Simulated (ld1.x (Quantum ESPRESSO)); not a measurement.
# Pseudopotential generation for cadmium: TM, LDA (PW92)

Aim: build the potential from the settings below, then test how well it stands in for the atom: other configurations, scattering, ghost states and the plane-wave cutoff that it needs.

The numbers are computed with ld1.x (Quantum ESPRESSO) 7.5 (LDA (PW92), scalar-relativistic, spin-unpolarised reference atom).

### Step 1. Settings

The settings as typed:

| Item | Value |
| --- | --- |
| element | cadmium (Cd, Z = 48) |
| type | norm-conserving Troullier–Martins (Kleinman–Bylander form) |
| frozen core | [Ar] 3d10 |
| valence charge | 20 |
| reference configuration | 4s2 4p6 4d10 5s2 5p0 |
| partial waves | 4s (bound): rc 1.00 bohr; 4p (bound): rc 0.95 bohr; 4d (bound): rc 1.60 bohr |
| occupied shells without a wave | 5s |
| local potential | the d channel |
| core correction | a·sin(br)/r model core, default radius (core density twice the valence density) |

The nodes and maxima of the atom's own shells, from an earlier all-electron run, set the scale for the radii.

All-electron outer shells of the reference configuration (LDA (PW92), scalar-relativistic, ld1.x):

```tsv
shell	level (eV)	outermost node (bohr)	outermost maximum (bohr)
3p	-600.93	0.14	0.32
3d	-394.00	–	0.27
4s	-105.84	0.43	0.79
4p	-66.99	0.43	0.84
4d	-11.90	0.42	0.98
5s	-5.96	1.07	2.32
5p	-1.33	1.20	3.25
```

### Step 2. Generating the potential

Cd.in

```
 &input
   title='Cd', zed=48., rel=1, dft='PW', iswitch=3,
   config='[Kr] 4d10 5s2 5p0',
   nld=3, rlderiv=1.75, eminld=-10.0, emaxld=5.0, deld=0.04
 /
 &inputp
   pseudotype=2, tm=.true., lloc=2,
   nlcc=.true.,
   file_pseudopw='Cd.UPF', file_wfcaegen='ae.wfc', file_wfcncgen='nc.wfc', file_beta='beta', file_chi='chi'
 /
3
4S  1  0   2.00   0.00  1.00  1.00  0.0
4P  2  1   6.00   0.00  0.95  0.95  0.0
4D  3  2  10.00   0.00  1.60  1.60  0.0
 &test
   configts(1)='4s2 4p6 4d10 5s2 5p0'
 /
```

Started as:

```console
ld1.x < Cd.in > Cd.out
```

What the program wrote to Cd.out (without the banner and most projector matrices):

```text
     Program LD1 v.7.5
     --------------------------- All-electron run ----------------------------

     Cd
     scalar relativistic calculation

     atomic number is 48.00
     dft =PW   lsd =0 sic =0 latt =0  beta=0.20 tr2=1.0E-14
     Exchange-correlation= PW
                           (   1   4   0   0   0   0   0)
     mesh =1239 r(mesh) =  99.86297 a.u. xmin = -7.00 dx = 0.01250
     1 Ry =  13.60569312 eV, c = 137.03599908

     n l     nl                  e(Ry)          e(Ha)          e(eV)
     1 0     1S 1( 2.00)     -1947.2309      -973.6155    -26493.4263
     2 0     2S 1( 2.00)      -289.1565      -144.5783     -3934.1749
     2 1     2P 1( 6.00)      -259.6245      -129.8122     -3532.3707
     3 0     3S 1( 2.00)       -53.8558       -26.9279      -732.7459
     3 1     3P 1( 6.00)       -44.1678       -22.0839      -600.9339
     4 0     4S 1( 2.00)        -7.7794        -3.8897      -105.8447
     4 1     4P 1( 6.00)        -4.9236        -2.4618       -66.9889
     3 2     3D 1(10.00)       -28.9583       -14.4792      -393.9978
     4 2     4D 1(10.00)        -0.8745        -0.4373       -11.8986
     5 0     5S 1( 2.00)        -0.4377        -0.2188        -5.9551
     5 1     5P 1( 0.00)        -0.0974        -0.0487        -1.3257

     final scf error:  2.4E-15 reached in  26 iterations

     Etot =  -11179.222207 Ry,   -5589.611104 Ha, -152101.066705 eV

     Ekin =   11629.846639 Ry,    5814.923319 Ha,  158232.124437 eV
     Encl =  -27039.616943 Ry,  -13519.808471 Ha, -367892.730286 eV
     Eh   =    4528.955143 Ry,    2264.477571 Ha,   61619.573839 eV
     Exc  =    -298.407046 Ry,    -149.203523 Ha,   -4060.034694 eV

     normalization and overlap integrals

     s(1S/1S) =  1.000000  <r> =   0.0304  <r2> =    0.0013  r(max) =   0.0198
     s(2S/2S) =  1.000000  <r> =   0.1318  <r2> =    0.0205  r(max) =   0.1112
     s(2P/2P) =  1.000000  <r> =   0.1149  <r2> =    0.0161  r(max) =   0.0888
     s(3S/3S) =  1.000000  <r> =   0.3590  <r2> =    0.1474  r(max) =   0.3259
     s(3P/3P) =  1.000000  <r> =   0.3576  <r2> =    0.1484  r(max) =   0.3178
     s(4S/4S) =  1.000000  <r> =   0.8785  <r2> =    0.8751  r(max) =   0.7916
     s(4P/4P) =  1.000000  <r> =   0.9598  <r2> =    1.0568  r(max) =   0.8427
     s(3D/3D) =  1.000000  <r> =   0.3350  <r2> =    0.1335  r(max) =   0.2668
     s(4D/4D) =  1.000000  <r> =   1.2923  <r2> =    2.0439  r(max) =   0.9790
     s(5S/5S) =  1.000000  <r> =   2.8669  <r2> =    9.5132  r(max) =   2.3194
     s(5P/5P) =  1.000000  <r> =   4.3464  <r2> =   22.7000  r(max) =   3.2505

     ------------------------ End of All-electron run ------------------------

     --------------------- Generating NC pseudopotential ---------------------

      Generating local pot.: lloc=2, matching radius rcloc =   1.6000

      Computing core charge for nlcc:

       r > 0.57 : true rho core
       r < 0.57 : rho core = a sin(br)/r    a=  49.08  b=   4.72

      Integrated core pseudo-charge :   9.54

      Wfc   4S  rcut= 1.004  Using Troullier-Martins method

      Wfc   4P  rcut= 0.955  Using Troullier-Martins method

     ------------------- End of pseudopotential generation -------------------

     [... the all-electron block is printed once more ...]


     Computing logarithmic derivative in   1.75079
     Computing logarithmic derivative in   1.75079
     Computing the partial wave expansion
     R is outside the sphere for l=    0 j= 0.00
     R is outside the sphere for l=    1 j= 0.00
       no projector for channel:   2

     ---------------------- Testing the pseudopotential ----------------------

     Cd
     scalar relativistic calculation

     atomic number is 48.00   valence charge is 20.00
     dft =PW   lsd =0 sic =0 latt =0  beta=0.20 tr2=1.0E-14
     mesh =1239 r(mesh) =  99.86297 xmin = -7.00 dx = 0.01250

     n l     nl             e AE (Ry)        e PS (Ry)    De AE-PS (Ry)
     1 0     4S   1( 2.00)       -7.77944       -7.77957        0.00013
     2 1     4P   1( 6.00)       -4.92359       -4.92372        0.00013
     3 2     4D   1(10.00)       -0.87453       -0.87453        0.00001
     2 0     5S   1( 2.00)       -0.43769       -0.43965        0.00196
     3 1     5P   1( 0.00)       -0.09743       -0.09661       -0.00082

     eps = 3.1E-15  iter = 23

     Etot =  -11179.222207 Ry,   -5589.611104 Ha, -152101.066705 eV
     Etotps =  -359.085488 Ry,    -179.542744 Ha,   -4885.606957 eV

     Ekin =     121.944588 Ry,      60.972294 Ha,    1659.140647 eV
     Encl =    -726.977729 Ry,    -363.488865 Ha,   -9891.035892 eV
     Ehrt =     288.673942 Ry,     144.336971 Ha,    3927.609063 eV
     Ecxc =     -58.204012 Ry,     -29.102006 Ha,    -791.905929 eV
     (Ecc =     -23.543463 Ry,     -11.771731 Ha,    -320.325131 eV)
     Epseu=      15.477723 Ry,       7.738862 Ha,     210.585153 eV

     ---------------------- End of pseudopotential test ----------------------
```

Wall time 1.5 s (1 thread of Neoverse-V2, shared host). This counts the later configuration tests of the new file too.

Partial waves on a coarse radial grid (AE all-electron, PS pseudo):

| r (bohr) | 4d AE | 4d PS |
| --- | --- | --- |
| 0.080 | -0.1656 | 0.0028 |
| 0.160 | -0.4289 | 0.0219 |
| 0.240 | -0.4698 | 0.0698 |
| 0.320 | -0.3092 | 0.1523 |
| 0.400 | -0.0530 | 0.2675 |
| 0.480 | 0.2176 | 0.4054 |
| 0.560 | 0.4571 | 0.5511 |
| 0.640 | 0.6469 | 0.6882 |
| 0.720 | 0.7837 | 0.8027 |
| 0.800 | 0.8726 | 0.8861 |
| 0.880 | 0.9217 | 0.9357 |
| 0.960 | 0.9400 | 0.9544 |
| 1.040 | 0.9355 | 0.9482 |
| 1.120 | 0.9148 | 0.9241 |
| 1.200 | 0.8831 | 0.8886 |
| 1.280 | 0.8443 | 0.8469 |
| 1.360 | 0.8014 | 0.8023 |
| 1.440 | 0.7565 | 0.7566 |
| 1.520 | 0.7110 | 0.7110 |
| 1.600 | 0.6661 | 0.6661 |
| 1.680 | 0.6224 | 0.6224 |
| 1.760 | 0.5804 | 0.5804 |
| 1.840 | 0.5404 | 0.5404 |
| 1.920 | 0.5025 | 0.5025 |
| 2.000 | 0.4669 | 0.4669 |
| 2.080 | 0.4334 | 0.4334 |

[end of part 1 of 2]
